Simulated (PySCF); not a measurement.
# LiGa: the SCF solver's settings

Aim: find out which solver settings change the answer for LiGa.

Computed with PySCF 2.14.0. Level: each script names its method and basis.

6 further runs of the same task are left out: 6 that didn't finish.

**1. Where the work starts**

LiGa: 2 atoms, charge 0, spin multiplicity 1.

Bond lengths: Li1–Ga2 2.241 Å.

**2. The run that the others are compared with**

input.py

```python
from pyscf import gto, scf
from pyscf.hessian import thermo

mol = gto.M(
    atom='Li 0 0 0; Ga 0 0 2.241',
    basis='6-31g',
    charge=0,
    spin=0,
    symmetry=True,
    verbose=4,
)
mf = scf.RHF(mol)
mf.kernel()
hess = mf.Hessian().kernel()
print('wavenumber (cm^-1) =', thermo.harmonic_analysis(mol, hess)['freq_wavenumber'].round(1))
mf.dip_moment()
print('orbital energies (hartree):', mf.mo_energy[..., max(0, mol.nelec[1]-3):mol.nelec[0]+3].round(4))
```

Launch:

```console
$ OMP_NUM_THREADS=1 python input.py
```

The log of this run is left out.

In short: E(SCF) = -1930.298654 Eh, 9 cycles, μ = 3.87 D, wavenumbers 635 cm⁻¹.

The bond length is a typed value, not an optimised one, so the wavenumber is not that of the minimum.

**3. Smearing width 0.005 hartree**

Variant 1 changes smearing width: none → 0.005 hartree; step after the SCF: frequency → none.

input.py

```python
from pyscf import gto, scf

mol = gto.M(
    atom='Li 0 0 0; Ga 0 0 2.241',
    basis='6-31g',
    charge=0,
    spin=0,
    symmetry=True,
    verbose=4,
)
mf = scf.RHF(mol)
mf = scf.addons.smearing_(mf, sigma=0.005, method='fermi')
mf.kernel()
mf.dip_moment()
print('orbital energies (hartree):', mf.mo_energy[..., max(0, mol.nelec[1]-3):mol.nelec[0]+3].round(4))
```

Launch:

```console
$ OMP_NUM_THREADS=1 python input.py
```

The log of the run:

```text
PySCF version 2.14.0

[INPUT] verbose = 4
[INPUT] num. atoms = 2
[INPUT] num. electrons = 34
[INPUT] charge = 0
[INPUT] spin (= nelec alpha-beta = 2S) = 0
[INPUT] symmetry True subgroup None
[INPUT] Mole.unit = angstrom
[INPUT] Symbol           X                Y                Z      unit          X                Y                Z       unit  Magmom
[INPUT]  1 Li     0.000000000000   0.000000000000   0.000000000000 AA    0.000000000000   0.000000000000   0.000000000000 Bohr   0.0
[INPUT]  2 Ga     0.000000000000   0.000000000000   2.241000000000 AA    0.000000000000   0.000000000000   4.234876245150 Bohr   0.0

nuclear repulsion = 21.9605000515663
point group symmetry = Coov
symmetry origin: [0.         0.         3.86121069]
symmetry axis x: [1. 0. 0.]
symmetry axis y: [0. 1. 0.]
symmetry axis z: [0. 0. 1.]
num. orbitals of irrep A1 = 16
num. orbitals of irrep E1x = 8
num. orbitals of irrep E1y = 8
num. orbitals of irrep E2x = 2
num. orbitals of irrep E2y = 2
number of shells = 16
number of NR pGTOs = 112
number of NR cGTOs = 36
basis = 6-31g
ecp = {}

******** <class 'pyscf.scf.smearing.SmearingSymAdaptedRHF'> ********
method = SmearingSymAdaptedRHF
initial guess = minao
damping factor = 0
level_shift factor = 0
DIIS = <class 'pyscf.scf.diis.CDIIS'>
diis_start_cycle = 1
diis_space = 8
diis_damp = 0
SCF conv_tol = 1e-09
SCF conv_tol_grad = None
SCF max_cycles = 50
direct_scf = True
direct_scf_tol = 1e-13
Freeze 0 electrons in irreps []
    34 free electrons in irreps A1 E1x E1y E2x E2y
Set gradient conv threshold to 3.16228e-05
Initial guess from minao.
init E= -1929.77209482005
    sigma = 0.005  Optimized mu = -0.0547370022867  entropy = 0.190175905194
    Total E(T) = -1930.26651442405  Free energy = -1930.26746530358  E0 = -1930.26698986382
cycle= 1 E= -1930.26651442405  delta_E= -0.494  |g|= 0.0946  |ddm|= 1.65
    sigma = 0.005  Optimized mu = -0.106441638539  entropy = 4.48469699251e-06
    Total E(T) = -1930.29492032693  Free energy = -1930.29492034935  E0 = -1930.29492033814
cycle= 2 E= -1930.29492032693  delta_E= -0.0284  |g|= 0.0735  |ddm|= 0.701
    sigma = 0.005  Optimized mu = -0.0878692944658  entropy = 6.93621138108e-07
    Total E(T) = -1930.29736373876  Free energy = -1930.29736374223  E0 = -1930.29736374049
cycle= 3 E= -1930.29736373876  delta_E= -0.00244  |g|= 0.0243  |ddm|= 0.224
    sigma = 0.005  Optimized mu = -0.0804855718438  entropy = 3.83636260293e-07
    Total E(T) = -1930.29852932993  Free energy = -1930.29852933185  E0 = -1930.29852933089
cycle= 4 E= -1930.29852932993  delta_E= -0.00117  |g|= 0.00717  |ddm|= 0.226
    sigma = 0.005  Optimized mu = -0.0813022688729  entropy = 3.91712771924e-07
    Total E(T) = -1930.2986446617  Free energy = -1930.29864466366  E0 = -1930.29864466268
cycle= 5 E= -1930.2986446617  delta_E= -0.000115  |g|= 0.00108  |ddm|= 0.0673
    sigma = 0.005  Optimized mu = -0.0812095565392  entropy = 4.15670131733e-07
    Total E(T) = -1930.29865385172  Free energy = -1930.2986538538  E0 = -1930.29865385276
cycle= 6 E= -1930.29865385172  delta_E= -9.19e-06  |g|= 0.000226  |ddm|= 0.0292
    sigma = 0.005  Optimized mu = -0.0812321672787  entropy = 4.15714364893e-07
    Total E(T) = -1930.29865417119  Free energy = -1930.29865417327  E0 = -1930.29865417223
cycle= 7 E= -1930.29865417119  delta_E= -3.19e-07  |g|= 4.9e-05  |ddm|= 0.008
    sigma = 0.005  Optimized mu = -0.081240886517  entropy = 4.15408608146e-07
    Total E(T) = -1930.29865419067  Free energy = -1930.29865419275  E0 = -1930.29865419171
cycle= 8 E= -1930.29865419067  delta_E= -1.95e-08  |g|= 5.93e-06  |ddm|= 0.00252
    sigma = 0.005  Optimized mu = -0.0812390908888  entropy = 4.15544361616e-07
    Total E(T) = -1930.29865419084  Free energy = -1930.29865419291  E0 = -1930.29865419188
cycle= 9 E= -1930.29865419084  delta_E= -1.68e-10  |g|= 9.66e-07  |ddm|= 0.000287
    sigma = 0.005  Optimized mu = -0.0812392979953  entropy = 4.15521634223e-07
    Total E(T) = -1930.29865419084  Free energy = -1930.29865419292  E0 = -1930.29865419188
Extra cycle  E= -1930.29865419084  delta_E= -4.55e-12  |g|= 3.08e-07  |ddm|= 1.82e-05
converged SCF energy = -1930.29865419084
Dipole moment(X, Y, Z, Debye):  0.00000,  0.00000, -3.87268
orbital energies (hartree): [-1.1178 -0.4284 -0.1768  0.0182  0.0182  0.0261]
```

Run time: 1.1 s. Hardware: 1 thread of Arm Neoverse V1, shared host.

Outcome: E(SCF) = -1930.298654 Eh (no change), 9 cycles, μ = 3.87 D.

The bond length is a typed value, not an optimised one. The energy is that at the smeared occupations, without the entropy term.

**4. Second-order solver on**

Variant 2 changes second-order solver: off → on.

Changes to input.py since step 2:

```diff
@@ -12,2 +12,3 @@
 mf = scf.RHF(mol)
+mf = mf.newton()
 mf.kernel()
```

Launch:

```console
$ OMP_NUM_THREADS=1 python input.py
```

The log of the run:

```text
PySCF version 2.14.0

[INPUT] verbose = 4
[INPUT] num. atoms = 2
[INPUT] num. electrons = 34
[INPUT] charge = 0
[INPUT] spin (= nelec alpha-beta = 2S) = 0
[INPUT] symmetry True subgroup None
[INPUT] Mole.unit = angstrom
[INPUT] Symbol           X                Y                Z      unit          X                Y                Z       unit  Magmom
[INPUT]  1 Li     0.000000000000   0.000000000000   0.000000000000 AA    0.000000000000   0.000000000000   0.000000000000 Bohr   0.0
[INPUT]  2 Ga     0.000000000000   0.000000000000   2.241000000000 AA    0.000000000000   0.000000000000   4.234876245150 Bohr   0.0

nuclear repulsion = 21.9605000515663
point group symmetry = Coov
symmetry origin: [0.         0.         3.86121069]
symmetry axis x: [1. 0. 0.]
symmetry axis y: [0. 1. 0.]
symmetry axis z: [0. 0. 1.]
num. orbitals of irrep A1 = 16
num. orbitals of irrep E1x = 8
num. orbitals of irrep E1y = 8
num. orbitals of irrep E2x = 2
num. orbitals of irrep E2y = 2
number of shells = 16
number of NR pGTOs = 112
number of NR cGTOs = 36
basis = 6-31g
ecp = {}
Freeze 0 electrons in irreps []
    34 free electrons in irreps A1 E1x E1y E2x E2y

******** <class 'pyscf.soscf.newton_ah.SecondOrderSymAdaptedRHF'> ********
method = SecondOrderSymAdaptedRHF
initial guess = minao
damping factor = 0
level_shift factor = 0
DIIS = <class 'pyscf.scf.diis.CDIIS'>
diis_start_cycle = 1
diis_space = 8
diis_damp = 0
SCF conv_tol = 1e-09
SCF conv_tol_grad = None
SCF max_cycles = 50
direct_scf = True
direct_scf_tol = 1e-13
******** <class 'pyscf.scf.hf_symm.SymAdaptedRHF'> Newton solver flags ********
SCF tol = 1e-09
conv_tol_grad = None
max. SCF cycles = 50
direct_scf = True
direct_scf_tol = 1e-13
max_cycle_inner = 12
max_stepsize = 0.05
ah_start_tol = 1e+09
ah_level_shift = 0
ah_conv_tol = 1e-12
ah_lindep = 1e-14
ah_start_cycle = 1
ah_max_cycle = 40
ah_grad_trust_region = 2.5
kf_interval = 4
kf_trust_region = 5
canonicalization = True
Set conv_tol_grad to 3.16228e-05
Initial guess from minao.
HOMO (A1) = -0.0790660710042972  LUMO (E1y) = -0.0269225051806714  gap/eV = 1.41890
Initial guess E= -1930.26899054295  |g|= 0.144471
macro= 0  E= -1930.29861290162  delta_E= -0.0296224  |g|= 0.0272029  3 KF 12 JK
macro= 1  E= -1930.2986541928  delta_E= -4.12912e-05  |g|= 0.000204925  2 KF 9 JK
macro= 2  E= -1930.2986541928  delta_E= 2.04636e-12  |g|= 2.92856e-06  1 KF 2 JK
Canonicalize SCF orbitals
macro X = 3  E=-1930.2986541928  |g|= 2.92856e-06  total 7 KF 27 JK
converged SCF energy = -1930.2986541928
wavenumber (cm^-1) = [635.1]
Dipole moment(X, Y, Z, Debye):  0.00000,  0.00000, -3.87249
orbital energies (hartree): [-1.1178 -0.4284 -0.1768  0.0182  0.0182  0.0261]
```

It took 11 s on 1 thread of Arm Neoverse V1, shared host.

Result: E(SCF) = -1930.298654 Eh (no change), 3 macro-iterations, μ = 3.87 D, wavenumbers 635 cm⁻¹.

**5. Level shift 1 hartree**

Variant 3 changes level shift: none → 1 hartree.

Changes to input.py since step 2:

```diff
@@ -12,2 +12,3 @@
 mf = scf.RHF(mol)
+mf.level_shift = 1.0
 mf.kernel()
```

Launch:

```console
$ OMP_NUM_THREADS=1 python input.py
```

The log of the run:

```text
PySCF version 2.14.0

[INPUT] verbose = 4
[INPUT] num. atoms = 2
[INPUT] num. electrons = 34
[INPUT] charge = 0
[INPUT] spin (= nelec alpha-beta = 2S) = 0
[INPUT] symmetry True subgroup None
[INPUT] Mole.unit = angstrom
[INPUT] Symbol           X                Y                Z      unit          X                Y                Z       unit  Magmom
[INPUT]  1 Li     0.000000000000   0.000000000000   0.000000000000 AA    0.000000000000   0.000000000000   0.000000000000 Bohr   0.0
[INPUT]  2 Ga     0.000000000000   0.000000000000   2.241000000000 AA    0.000000000000   0.000000000000   4.234876245150 Bohr   0.0

nuclear repulsion = 21.9605000515663
point group symmetry = Coov
symmetry origin: [0.         0.         3.86121069]
symmetry axis x: [1. 0. 0.]
symmetry axis y: [0. 1. 0.]
symmetry axis z: [0. 0. 1.]
num. orbitals of irrep A1 = 16
num. orbitals of irrep E1x = 8
num. orbitals of irrep E1y = 8
num. orbitals of irrep E2x = 2
num. orbitals of irrep E2y = 2
number of shells = 16
number of NR pGTOs = 112
number of NR cGTOs = 36
basis = 6-31g
ecp = {}

******** <class 'pyscf.scf.hf_symm.SymAdaptedRHF'> ********
method = SymAdaptedRHF
initial guess = minao
damping factor = 0
level_shift factor = 1.0
DIIS = <class 'pyscf.scf.diis.CDIIS'>
diis_start_cycle = 1
diis_space = 8
diis_damp = 0
SCF conv_tol = 1e-09
SCF conv_tol_grad = None
SCF max_cycles = 50
direct_scf = True
direct_scf_tol = 1e-13
Freeze 0 electrons in irreps []
    34 free electrons in irreps A1 E1x E1y E2x E2y
Set gradient conv threshold to 3.16228e-05
Initial guess from minao.
init E= -1929.77209482005
HOMO (A1) = 0.542284893476986  LUMO (E1y) = 0.818611037884726  gap/eV = 7.51922
cycle= 1 E= -1930.23595690046  delta_E= -0.464  |g|= 0.163  |ddm|= 1.83
HOMO (A1) = -0.172274101647945  LUMO (E1y) = 0.963981741226087  gap/eV = 30.91910
cycle= 2 E= -1930.2508876744  delta_E= -0.0149  |g|= 0.121  |ddm|= 0.234
HOMO (A1) = -0.174980611840123  LUMO (E1y) = 0.977265119624826  gap/eV = 31.35420
cycle= 3 E= -1930.26180164483  delta_E= -0.0109  |g|= 0.104  |ddm|= 0.195
HOMO (A1) = -0.174569491383902  LUMO (E1y) = 0.996390343325272  gap/eV = 31.86344
cycle= 4 E= -1930.27074244414  delta_E= -0.00894  |g|= 0.0895  |ddm|= 0.198
HOMO (A1) = -0.172764356240313  LUMO (E1y) = 1.01335091788932  gap/eV = 32.27584
cycle= 5 E= -1930.27856041336  delta_E= -0.00782  |g|= 0.0763  |ddm|= 0.248
HOMO (A1) = -0.176598590964279  LUMO (E1y) = 1.01297663323337  gap/eV = 32.36999
cycle= 6 E= -1930.28391963815  delta_E= -0.00536  |g|= 0.0654  |ddm|= 0.166
HOMO (A1) = -0.173384386584495  LUMO (E1y) = 1.01648025264998  gap/eV = 32.37787
cycle= 7 E= -1930.28826876251  delta_E= -0.00435  |g|= 0.0557  |ddm|= 0.179
HOMO (A1) = -0.176010975267376  LUMO (E1y) = 1.01649935638308  gap/eV = 32.44986
cycle= 8 E= -1930.29121757506  delta_E= -0.00295  |g|= 0.0475  |ddm|= 0.141
HOMO (A1) = -0.173986834863298  LUMO (E1y) = 1.01692422036306  gap/eV = 32.40634
cycle= 9 E= -1930.29348255872  delta_E= -0.00226  |g|= 0.0405  |ddm|= 0.168
HOMO (A1) = -0.17576233175738  LUMO (E1y) = 1.01710022459511  gap/eV = 32.45944
cycle= 10 E= -1930.29503621953  delta_E= -0.00155  |g|= 0.0343  |ddm|= 0.152
HOMO (A1) = -0.175698095921054  LUMO (E1y) = 1.017591236907  gap/eV = 32.47106
cycle= 11 E= -1930.29613793534  delta_E= -0.0011  |g|= 0.029  |ddm|= 0.152
HOMO (A1) = -0.17643543217548  LUMO (E1y) = 1.01801076912569  gap/eV = 32.50254
cycle= 12 E= -1930.29690309777  delta_E= -0.000765  |g|= 0.0244  |ddm|= 0.137
HOMO (A1) = -0.176639319422887  LUMO (E1y) = 1.01791953264975  gap/eV = 32.50560
cycle= 13 E= -1930.29743244554  delta_E= -0.000529  |g|= 0.0206  |ddm|= 0.113
HOMO (A1) = -0.176878347546925  LUMO (E1y) = 1.01779247630729  gap/eV = 32.50865
cycle= 14 E= -1930.29780550857  delta_E= -0.000373  |g|= 0.0172  |ddm|= 0.0968
HOMO (A1) = -0.176686661491142  LUMO (E1y) = 1.01786730354259  gap/eV = 32.50547
cycle= 15 E= -1930.29806676204  delta_E= -0.000261  |g|= 0.0144  |ddm|= 0.0814
HOMO (A1) = -0.176777823017406  LUMO (E1y) = 1.01794939199313  gap/eV = 32.51018
cycle= 16 E= -1930.29824690412  delta_E= -0.00018  |g|= 0.0121  |ddm|= 0.0665
HOMO (A1) = -0.176727620484627  LUMO (E1y) = 1.0180302562929  gap/eV = 32.51102
cycle= 17 E= -1930.29837192041  delta_E= -0.000125  |g|= 0.0101  |ddm|= 0.0514
HOMO (A1) = -0.176782142924429  LUMO (E1y) = 1.01806151298438  gap/eV = 32.51335
cycle= 18 E= -1930.2984584735  delta_E= -8.66e-05  |g|= 0.00844  |ddm|= 0.0403
HOMO (A1) = -0.176705353342573  LUMO (E1y) = 1.01814651372725  gap/eV = 32.51358
cycle= 19 E= -1930.29851879899  delta_E= -6.03e-05  |g|= 0.00706  |ddm|= 0.0299
HOMO (A1) = -0.176741731503065  LUMO (E1y) = 1.01819383320009  gap/eV = 32.51585
cycle= 20 E= -1930.29856060492  delta_E= -4.18e-05  |g|= 0.00593  |ddm|= 0.0231
HOMO (A1) = -0.176712454971755  LUMO (E1y) = 1.01822238129355  gap/eV = 32.51583
cycle= 21 E= -1930.29858982327  delta_E= -2.92e-05  |g|= 0.00498  |ddm|= 0.0172
HOMO (A1) = -0.176696467908095  LUMO (E1y) = 1.01823940456126  gap/eV = 32.51586
cycle= 22 E= -1930.29861000656  delta_E= -2.02e-05  |g|= 0.00415  |ddm|= 0.0122
HOMO (A1) = -0.176734386147615  LUMO (E1y) = 1.01824100313649  gap/eV = 32.51694
cycle= 23 E= -1930.29862386068  delta_E= -1.39e-05  |g|= 0.00346  |ddm|= 0.00985
HOMO (A1) = -0.176758387062416  LUMO (E1y) = 1.01823197628057  gap/eV = 32.51734
cycle= 24 E= -1930.29863334846  delta_E= -9.49e-06  |g|= 0.00286  |ddm|= 0.00763
HOMO (A1) = -0.17676901438101  LUMO (E1y) = 1.01822300761662  gap/eV = 32.51739
cycle= 25 E= -1930.29863983395  delta_E= -6.49e-06  |g|= 0.00236  |ddm|= 0.00651
HOMO (A1) = -0.176758017190483  LUMO (E1y) = 1.01822421200557  gap/eV = 32.51712
cycle= 26 E= -1930.29864430239  delta_E= -4.47e-06  |g|= 0.00195  |ddm|= 0.00519
HOMO (A1) = -0.176762207329064  LUMO (E1y) = 1.01822436638738  gap/eV = 32.51724
cycle= 27 E= -1930.2986473648  delta_E= -3.06e-06  |g|= 0.00162  |ddm|= 0.00425
HOMO (A1) = -0.176766268476907  LUMO (E1y) = 1.0182248822329  gap/eV = 32.51737
cycle= 28 E= -1930.29864946836  delta_E= -2.1e-06  |g|= 0.00134  |ddm|= 0.00359
HOMO (A1) = -0.176761263116289  LUMO (E1y) = 1.01822973923186  gap/eV = 32.51736
cycle= 29 E= -1930.29865092805  delta_E= -1.46e-06  |g|= 0.00111  |ddm|= 0.00303
HOMO (A1) = -0.176762784198339  LUMO (E1y) = 1.01823058516354  gap/eV = 32.51743
cycle= 30 E= -1930.2986519338  delta_E= -1.01e-06  |g|= 0.000922  |ddm|= 0.0024
HOMO (A1) = -0.176762336596437  LUMO (E1y) = 1.01823023707851  gap/eV = 32.51740
cycle= 31 E= -1930.29865262855  delta_E= -6.95e-07  |g|= 0.000764  |ddm|= 0.0019
HOMO (A1) = -0.176763362946192  LUMO (E1y) = 1.0182304555244  gap/eV = 32.51744
cycle= 32 E= -1930.29865310721  delta_E= -4.79e-07  |g|= 0.000633  |ddm|= 0.00154
HOMO (A1) = -0.176761123938297  LUMO (E1y) = 1.01823281823644  gap/eV = 32.51744
cycle= 33 E= -1930.29865343985  delta_E= -3.33e-07  |g|= 0.000527  |ddm|= 0.00121
HOMO (A1) = -0.176761037407333  LUMO (E1y) = 1.01823365768999  gap/eV = 32.51746
cycle= 34 E= -1930.29865367051  delta_E= -2.31e-07  |g|= 0.000439  |ddm|= 0.000997
HOMO (A1) = -0.176760007105087  LUMO (E1y) = 1.01823454611149  gap/eV = 32.51746
cycle= 35 E= -1930.29865383111  delta_E= -1.61e-07  |g|= 0.000366  |ddm|= 0.000811
HOMO (A1) = -0.176759976834688  LUMO (E1y) = 1.01823482254207  gap/eV = 32.51746
cycle= 36 E= -1930.29865394241  delta_E= -1.11e-07  |g|= 0.000305  |ddm|= 0.00067
HOMO (A1) = -0.176759568799788  LUMO (E1y) = 1.01823530623257  gap/eV = 32.51747
cycle= 37 E= -1930.29865401963  delta_E= -7.72e-08  |g|= 0.000254  |ddm|= 0.000547
HOMO (A1) = -0.17675964090267  LUMO (E1y) = 1.01823532190239  gap/eV = 32.51747
cycle= 38 E= -1930.2986540731  delta_E= -5.35e-08  |g|= 0.000211  |ddm|= 0.000454
HOMO (A1) = -0.176759391330391  LUMO (E1y) = 1.01823548652895  gap/eV = 32.51747
cycle= 39 E= -1930.29865411013  delta_E= -3.7e-08  |g|= 0.000176  |ddm|= 0.000375
HOMO (A1) = -0.176759389431265  LUMO (E1y) = 1.01823549916362  gap/eV = 32.51747
cycle= 40 E= -1930.29865413573  delta_E= -2.56e-08  |g|= 0.000147  |ddm|= 0.00031
HOMO (A1) = -0.176759451083603  LUMO (E1y) = 1.01823535828302  gap/eV = 32.51747
cycle= 41 E= -1930.2986541534  delta_E= -1.77e-08  |g|= 0.000122  |ddm|= 0.000257
HOMO (A1) = -0.176759488437448  LUMO (E1y) = 1.01823533452518  gap/eV = 32.51747
cycle= 42 E= -1930.2986541656  delta_E= -1.22e-08  |g|= 0.000101  |ddm|= 0.000213
HOMO (A1) = -0.176759465194422  LUMO (E1y) = 1.01823536082281  gap/eV = 32.51747
cycle= 43 E= -1930.29865417402  delta_E= -8.43e-09  |g|= 8.4e-05  |ddm|= 0.000177
HOMO (A1) = -0.176759461485796  LUMO (E1y) = 1.01823535008478  gap/eV = 32.51747
cycle= 44 E= -1930.29865417984  delta_E= -5.82e-09  |g|= 6.99e-05  |ddm|= 0.000147
HOMO (A1) = -0.176759455778206  LUMO (E1y) = 1.0182353557686  gap/eV = 32.51747
cycle= 45 E= -1930.29865418386  delta_E= -4.02e-09  |g|= 5.81e-05  |ddm|= 0.000123
HOMO (A1) = -0.1767594489616  LUMO (E1y) = 1.01823535794694  gap/eV = 32.51746
cycle= 46 E= -1930.29865418663  delta_E= -2.77e-09  |g|= 4.82e-05  |ddm|= 0.000102
HOMO (A1) = -0.176759465069491  LUMO (E1y) = 1.01823534396272  gap/eV = 32.51747
cycle= 47 E= -1930.29865418855  delta_E= -1.91e-09  |g|= 4.01e-05  |ddm|= 8.5e-05
HOMO (A1) = -0.176759476478909  LUMO (E1y) = 1.01823533409559  gap/eV = 32.51747
cycle= 48 E= -1930.29865418987  delta_E= -1.32e-09  |g|= 3.33e-05  |ddm|= 7.07e-05
HOMO (A1) = -0.176759485297426  LUMO (E1y) = 1.01823532658618  gap/eV = 32.51747
cycle= 49 E= -1930.29865419077  delta_E= -9.08e-10  |g|= 2.76e-05  |ddm|= 5.89e-05
HOMO (A1) = -0.176765693996583  LUMO (E1y) = 0.0182300497316477  gap/eV = 5.30610
Extra cycle  E= -1930.29865419252  delta_E= -1.74e-09  |g|= 1.33e-05  |ddm|= 0.000215
converged SCF energy = -1930.29865419252
wavenumber (cm^-1) = [635.1]
Dipole moment(X, Y, Z, Debye):  0.00000,  0.00000, -3.87189
orbital energies (hartree): [-1.1179 -0.4284 -0.1768  0.0182  0.0182  0.0262]
```

Wall time 11 s (1 thread of Arm Neoverse V1, shared host).

Result: E(SCF) = -1930.298654 Eh (no change), 49 cycles, μ = 3.87 D, wavenumbers 635 cm⁻¹.

(Part 1 of 2 ends here.)
